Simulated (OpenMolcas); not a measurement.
# Ru⁴⁺ with 6 ligands (chloride): CASSCF and CASPT2 levels and susceptibility, part 3 of 3

Which state of Ru⁴⁺ lies lowest among these ligands, how large is the field, and what χT follows?

OpenMolcas 26.06; ANO-RCC-VDZP, DKH2, active space 4 electrons in 5 orbitals (4d), orbitals: per spin and parity. Surroundings: 6 ligands (chloride) in trigonal antiprism coordination (D3d) at 2.27 Å, a polar angle of 58.6° against the regular 54.74°. A charge of +0.333 e stands 3.2 Å behind each ligand. Ligand basis ANO-RCC-VDZP. The steps go on from the part before.

**8. CASPT2: IPEA 0.25, real shift 0.3 (closed shells correlated: 4s 4p of the metal, with ligand shells; the Frozen line counts the rest)**

a.inp reads:

```
>>> COPY JOB001 $Project.JobIph
&CASPT2
Multistate=5 1 2 3 4 5
NoMult
Frozen=23 21
IPEA=0.25
Shift=0.3
MaxIter=60
WThr=0.0 0.3 0.05
PrWF=0.5
NoMix
>>> COPY JOB002 $Project.JobIph
&CASPT2
Multistate=45 1 2 3 4 5 6 7 8 9 10 11 12 13 14 15 16 17 18 19 20 21 22
23 24 25 26 27 28 29 30 31 32 33 34 35 36 37 38 39 40 41 42 43 44 45
NoMult
Frozen=23 21
IPEA=0.25
Shift=0.3
MaxIter=60
WThr=0.0 0.3 0.05
PrWF=0.5
NoMix
>>> COPY JOB003 $Project.JobIph
&CASPT2
Multistate=50 1 2 3 4 5 6 7 8 9 10 11 12 13 14 15 16 17 18 19 20 21 22
23 24 25 26 27 28 29 30 31 32 33 34 35 36 37 38 39 40 41 42 43 44 45 46
47 48 49 50
NoMult
Frozen=23 21
IPEA=0.25
Shift=0.3
MaxIter=60
WThr=0.0 0.3 0.05
PrWF=0.5
NoMix
```

Standard output:

```text
Orbital specifications:
      -----------------------

      Symmetry species                           1   2
                                                ag  au
      Frozen orbitals                           23  21
      Inactive orbitals                         13  15
      Active orbitals                            5   0
      Secondary orbitals                        34  40
      Deleted orbitals                           0   0
      Number of basis functions                 75  76
Type of calculation                        SS-CASPT2
      Fock operator                              state-specific
      IPEA shift                                 0.25
      Real shift                                 0.30
      Imaginary shift                            0.00
      The input orbitals will be transformed to quasi-canonical
Reference energy:       -7293.4152569804
      E2 (Non-variational):      -1.2836041018
      Shift correction:          -0.1365871839
      E2 (Variational):          -1.4201912857
      Total energy:           -7294.8354482662
      Residual norm:              0.0000001727
      Reference weight:           0.68715
      Contributions to the CASPT2 correlation energy
      Active & Virtual Only:         -0.0243534182
      One Inactive Excited:          -0.2251863789
      Two Inactive Excited:          -1.0340643047
Reference energy:       -7293.4152569131
      E2 (Non-variational):      -1.2837603226
      Shift correction:          -0.1366599878
      E2 (Variational):          -1.4204203104
      Total energy:           -7294.8356772235
      Residual norm:              0.0000001919
      Reference weight:           0.68703
      Contributions to the CASPT2 correlation energy
      Active & Virtual Only:         -0.0243666056
      One Inactive Excited:          -0.2252698197
      Two Inactive Excited:          -1.0341238974
::    CASPT2 Root  1     Total energy:  -7294.83544827
::    CASPT2 Root  2     Total energy:  -7294.83567722
::    CASPT2 Root  3     Total energy:  -7294.68029202
::    CASPT2 Root  4     Total energy:  -7294.68031299
::    CASPT2 Root  5     Total energy:  -7294.67643480
Orbital specifications:
      -----------------------

      Symmetry species                           1   2
                                                ag  au
      Frozen orbitals                           23  21
      Inactive orbitals                         13  15
      Active orbitals                            5   0
      Secondary orbitals                        34  40
      Deleted orbitals                           0   0
      Number of basis functions                 75  76
Type of calculation                        SS-CASPT2
      Fock operator                              state-specific
      IPEA shift                                 0.25
      Real shift                                 0.30
      Imaginary shift                            0.00
      The input orbitals will be transformed to quasi-canonical
Reference energy:       -7293.4611300604
      E2 (Non-variational):      -1.3149319833
      Shift correction:          -0.1388759379
      E2 (Variational):          -1.4538079212
      Total energy:           -7294.9149379816
      Residual norm:              0.0000001336
      Reference weight:           0.68356
      Contributions to the CASPT2 correlation energy
      Active & Virtual Only:         -0.0288948125
      One Inactive Excited:          -0.2285658975
      Two Inactive Excited:          -1.0574712733
Reference energy:       -7293.4611300568
      E2 (Non-variational):      -1.3148957633
      Shift correction:          -0.1388662606
      E2 (Variational):          -1.4537620238
      Total energy:           -7294.9148920807
      Residual norm:              0.0000001356
      Reference weight:           0.68358
      Contributions to the CASPT2 correlation energy
      Active & Virtual Only:         -0.0288464830
      One Inactive Excited:          -0.2285989144
      Two Inactive Excited:          -1.0574503659
::    CASPT2 Root  1     Total energy:  -7294.91493798
::    CASPT2 Root  2     Total energy:  -7294.91489208
::    CASPT2 Root  3     Total energy:  -7294.91378076
::    CASPT2 Root  4     Total energy:  -7294.80370781
::    CASPT2 Root  5     Total energy:  -7294.80332789
::    CASPT2 Root  6     Total energy:  -7294.79082037
::    CASPT2 Root  7     Total energy:  -7294.79109038
::    CASPT2 Root  8     Total energy:  -7294.79028327
::    CASPT2 Root  9     Total energy:  -7294.78699526
::    CASPT2 Root 10     Total energy:  -7294.78796153
::    CASPT2 Root 11     Total energy:  -7294.78793721
::    CASPT2 Root 12     Total energy:  -7294.78728164
::    CASPT2 Root 13     Total energy:  -7294.78305961
::    CASPT2 Root 14     Total energy:  -7294.78232559
::    CASPT2 Root 15     Total energy:  -7294.78233861
::    CASPT2 Root 16     Total energy:  -7294.74596182
::    CASPT2 Root 17     Total energy:  -7294.74585932
::    CASPT2 Root 18     Total energy:  -7294.74659657
::    CASPT2 Root 19     Total energy:  -7294.74399681
::    CASPT2 Root 20     Total energy:  -7294.74304139
::    CASPT2 Root 21     Total energy:  -7294.74254859
::    CASPT2 Root 22     Total energy:  -7294.65974039
::    CASPT2 Root 23     Total energy:  -7294.65967770
::    CASPT2 Root 24     Total energy:  -7294.65864893
::    CASPT2 Root 25     Total energy:  -7294.65527119
::    CASPT2 Root 26     Total energy:  -7294.65545772
::    CASPT2 Root 27     Total energy:  -7294.65537381
::    CASPT2 Root 28     Total energy:  -7294.64907410
::    CASPT2 Root 29     Total energy:  -7294.64779909
::    CASPT2 Root 30     Total energy:  -7294.64841242
Orbital specifications:
      -----------------------

      Symmetry species                           1   2
                                                ag  au
      Frozen orbitals                           23  21
      Inactive orbitals                         13  15
      Active orbitals                            5   0
      Secondary orbitals                        34  40
      Deleted orbitals                           0   0
      Number of basis functions                 75  76
Type of calculation                        SS-CASPT2
      Fock operator                              state-specific
      IPEA shift                                 0.25
      Real shift                                 0.30
      Imaginary shift                            0.00
      The input orbitals will be transformed to quasi-canonical
Reference energy:       -7293.4259156578
      E2 (Non-variational):      -1.3252529501
      Shift correction:          -0.1408273532
      E2 (Variational):          -1.4660803033
      Total energy:           -7294.8919959611
      Residual norm:              0.0000001443
      Reference weight:           0.68054
      Contributions to the CASPT2 correlation energy
      Active & Virtual Only:         -0.0284245014
      One Inactive Excited:          -0.2329511847
      Two Inactive Excited:          -1.0638772640
Reference energy:       -7293.4244245757
      E2 (Non-variational):      -1.3256299668
      Shift correction:          -0.1407631972
      E2 (Variational):          -1.4663931641
      Total energy:           -7294.8908177397
      Residual norm:              0.0000008307
      Reference weight:           0.68064
      Contributions to the CASPT2 correlation energy
      Active & Virtual Only:         -0.0288674520
      One Inactive Excited:          -0.2324373838
      Two Inactive Excited:          -1.0643251310
::    CASPT2 Root  1     Total energy:  -7294.89199596
::    CASPT2 Root  2     Total energy:  -7294.89081774
::    CASPT2 Root  3     Total energy:  -7294.89217030
::    CASPT2 Root  4     Total energy:  -7294.88732685
::    CASPT2 Root  5     Total energy:  -7294.88550084
::    CASPT2 Root  6     Total energy:  -7294.85638404
::    CASPT2 Root  7     Total energy:  -7294.78078045
::    CASPT2 Root  8     Total energy:  -7294.78064806
::    CASPT2 Root  9     Total energy:  -7294.78080837
::    CASPT2 Root 10     Total energy:  -7294.77858928
::    CASPT2 Root 11     Total energy:  -7294.77374520
::    CASPT2 Root 12     Total energy:  -7294.77376784
::    CASPT2 Root 13     Total energy:  -7294.77396898
::    CASPT2 Root 14     Total energy:  -7294.77173254
::    CASPT2 Root 15     Total energy:  -7294.77160580
::    CASPT2 Root 16     Total energy:  -7294.75335984
::    CASPT2 Root 17     Total energy:  -7294.73490595
::    CASPT2 Root 18     Total energy:  -7294.73441373
::    CASPT2 Root 19     Total energy:  -7294.73342090
::    CASPT2 Root 20     Total energy:  -7294.72918677
::    CASPT2 Root 21     Total energy:  -7294.72679719
::    CASPT2 Root 22     Total energy:  -7294.72664241
::    CASPT2 Root 23     Total energy:  -7294.64936203
::    CASPT2 Root 24     Total energy:  -7294.64866097
::    CASPT2 Root 25     Total energy:  -7294.64873925
::    CASPT2 Root 26     Total energy:  -7294.64694515
::    CASPT2 Root 27     Total energy:  -7294.64505379
::    CASPT2 Root 28     Total energy:  -7294.64341603
::    CASPT2 Root 29     Total energy:  -7294.63033187
::    CASPT2 Root 30     Total energy:  -7294.63024964
```

This run: 5.4 min of run time, 1 thread of Arm Neoverse V1, shared host.

SS-CASPT2: lowest energy less the reference's lowest, -1.4538 hartree; reference weights 0.667 to 0.691.

Spin-free states, with their symmetry labels:

```
  state  degeneracy  E (cm-1)
     3E           2         0
triplet           1       249
singlet           1      5030
     1E           2      5140
     1E           2      6255
singlet           1     12846
     5E           2     17416
     3E           2     24449
     3E           2     27206
triplet           1     27354
     3E           2     27866
triplet           1     28012
triplet           1     28075
triplet           1     28939
     3E           2     29099
singlet           1     29433
     1E           2     29454
singlet           1     29920
singlet           1     30934
     1E           2     30981
     1E           2     31439
singlet           1     35457
triplet           1     36942
     3E           2     37092
```

With spin-orbit coupling:

| E (cm-1) | Degeneracy | 2S+1 | g |
| --- | --- | --- | --- |
| 0 | 1 | 3 |  |
| 720 | 1 | 3 |  |
| 720 | 2 | 3 | 0.00 0.00 0.59 |
| 1470 | 2 | 3 | 0.00 0.00 2.21 |
| 1740 | 2 | 3 | 0.00 0.00 1.69 |
| 1790 | 1 | 3 |  |
| 6320 | 1 | 1 |  |
| 6430 | 2 | 1 | 0.00 0.00 0.22 |
| 7510 | 2 | 1 | 0.00 0.00 1.48 |
| 14210 | 1 | 1 |  |
| 18510 | 1 | 5 |  |
| 18510 | 1 | 5 |  |
| 18570 | 2 | 5 | 0.00 0.00 3.67 |
| 18620 | 2 | 5 | 0.00 0.00 0.09 |
| 18650 | 1 | 5 |  |
| 18670 | 1 | 5 |  |
| 18680 | 2 | 5 | 0.00 0.00 7.94 |
| 25490 | 1 | 3 |  |
| 25570 | 2 | 3 | 0.00 0.00 1.70 |
| 25600 | 1 | 3 |  |
| 25660 | 2 | 3 | 0.00 0.00 2.16 |
| 27770 | 1 | 3 |  |
| 27970 | 2 | 3 | 0.00 0.00 2.15 |
| 28000 | 1 | 3 |  |

Powder χT (cm³ K/mol): 0.01 at 2 K, 0.02 at 5 K, 0.04 at 10 K, 0.08 at 20 K, 0.19 at 50 K, 0.39 at 100 K, 0.58 at 150 K, 0.76 at 200 K, 0.93 at 250 K, 1.07 at 300 K.

**9. The methods side by side**

A. CASSCF
B. SS-CASPT2, IPEA 0.25, imaginary shift 0.1 (closed shells correlated: 4s 4p of the metal, with ligand shells; the Frozen line counts the rest)
C. SS-CASPT2, IPEA 0.25, real shift 0.3 (closed shells correlated: 4s 4p of the metal, with ligand shells; the Frozen line counts the rest)

| method | ground state | first state of that spin (cm-1) | first gap with spin-orbit (cm-1) | χT at 300 K |
| --- | --- | --- | --- | --- |
| A | 3E | triplet 189.8 | 672.1 | 1.12 |
| B | 3E | triplet 245.6 | 727.7 | 1.06 |
| C | 3E | triplet 248.9 | 720.7 | 1.07 |

**10. Outcome**

The summary covers parts 1 to 3.

| quantity | value |
| --- | --- |
| method | SS-CASPT2, IPEA 0.25, imaginary shift 0.1 (closed shells correlated: 4s 4p of the metal, with ligand shells; the Frozen line counts the rest) |
| spin-free ground state | 3E, 2-fold in its orbital part |
| first state of the same spin within the active space | triplet at 246 cm⁻¹ |
| lowest level | 1-fold |
| next level | 727.7 cm⁻¹ |
| χT at 300 K | 1.06 cm³ K/mol |
| effective moment at 300 K | 2.91 μB |

Cost by method:

```csv
method,time of its own steps,time with the reference
A. CASSCF,67 s,67 s
"B. SS-CASPT2, IPEA 0.25, imaginary shift 0.1, +4s 4p",5.8 min,6.9 min
"C. SS-CASPT2, IPEA 0.25, real shift 0.3, +4s 4p",5.4 min,6.5 min
```

Times are of one thread on a shared host.

The spin-free ground state (3E) is 2-fold and has less than the highest spin computed. χT at 300 K is 1.06, against 1.00 cm³ K/mol for the spin alone; near agreement at one temperature doesn't show that the orbital moment is quenched. CASPT2 does not keep the components of a term degenerate, and the means are used. With metal d orbitals alone active, the gaps between spin states are rough; where two lie within a few thousand cm-1, their order is open. The bonds are covalent and no ligand orbital is active, so the numbers are rough.
